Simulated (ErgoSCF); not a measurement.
# Two attempts at ZnH2 (SMILES [H][Zn][H])

Aim: a single-point energy of ZnH2 at B3LYP/Ahlrichs VDZ.

Program for the calculation: ErgoSCF 3.8.

5 further runs of the same task are left out: 3 that didn't finish, 2 set aside as unsound or not needed.

## 1. The molecule

ZnH2 has 3 atoms, charge 0, and is taken as a singlet. SMILES: `[H][Zn][H]`. Geometry: a GFN2-xTB relaxation, a rough one for these elements and not checked as a minimum.

Bond lengths: Zn1–H2 1.499 Å, Zn1–H3 1.499 Å. Angles: H2–Zn1–H3 180.0°.

## 2. First attempt

job.ego

```
# H2Zn
set_nthreads(1)
molecule_inline
Zn     0.00039684     0.00022677    -0.00015118
H     -0.03424184    -0.04221648     2.83251049
H      0.03386389     0.04198971    -2.83235931
EOF
tmpdir = "."
XC.type = "GC2"
scf.output_mulliken_pop = 1
scf.max_number_of_iterations = 91
basis = "Ahlrichs-VDZ"
scf.maxiter = 1
run "B3LYP-G"
```

Started as:

```sh
$ ergo < job.ego
```

Standard output:

```text
INMA ERGO version 3.8
INMA Zn (charge=30.0) 0.000397 0.000227 -0.000151
INMA H (charge=1.0) -0.034242 -0.042216 2.832510
INMA H (charge=1.0) 0.033864 0.041990 -2.832359
INMA  type := GC2
INMA  output_mulliken_pop := 1
INMA  max_number_of_iterations := 91
INMA  basis := Ahlrichs-VDZ
INMA Basis really set to Ahlrichs-VDZ
ERMA Variable maxiter not found.
```

Standard output:

```text
Inline main molecule with 3 atoms.
line 13: Unknown variable at 'maxiter'
line 13: Aborted.
```

Run time: 0.04 s. Hardware: 1 thread of AMD EPYC 7R43 (Zen 3), shared host.

## 3. Reading the log

The program refused the input.

The telling line is `line 13: Unknown variable at 'maxiter'`. What is wrong: the input text is malformed or holds a word that the program doesn't know (`scf.maxiter`).

## 4. Try two

run.inp

```
set_nthreads("env")
molecule_inline
Zn   0.00039684   0.00022677  -0.00015118
H   -0.03424184  -0.04221648   2.83251049
H    0.03386389   0.04198971  -2.83235931
EOF
tmpdir = "."
scf.max_number_of_iterations = 100
basis = "Ahlrichs-VDZ"
XC.type = "GC2"
scf.output_mulliken_pop = 1
run "B3LYP-G"
```

Started as:

```sh
$ ergo run.inp
```

Standard output:

```text
[...]
INDF Weighted mixed functional:
[...]
INSC Energy   1 =      -1423.86822401219
[...]
INDE PURIFICATION CONVERGED after 41 iterations
[...]
INDE PURIFICATION CONVERGED after 91 iterations
[...]
INDE PURIFICATION CONVERGED after 31 iterations
[...]
INDE PURIFICATION CONVERGED after 31 iterations
[...]
INDE E(LUMO) - E(HOMO) <=          0.33713323605 =          9.17386274642 eV
[...]
INSC Energy  24 =      -1780.31331871664  ( diff      0.000000000001592 )
[...]
RESC CONVERGED after  24 iterations.
RESC FINAL ENERGY:      -1780.31331871664
[...]
INSC SCF: dipole_moment_x [atomic units] =       0.00053549
INSC SCF: dipole_moment_y [atomic units] =       0.00031088
INSC SCF: dipole_moment_z [atomic units] =      -0.00020025
[...]
```

Wall time 8.4 s (1 thread of AMD EPYC 7R43 (Zen 3), shared host); peak memory 0.26 GiB.

## 5. What came out

Level: B3LYP/Ahlrichs VDZ.

| quantity | value |
| --- | --- |
| total energy | -1780.31332 Eh |
| dipole moment | 0.00 D |

Mulliken charges run from -0.40 on H3 to +0.81 on Zn1; they depend strongly on the basis.
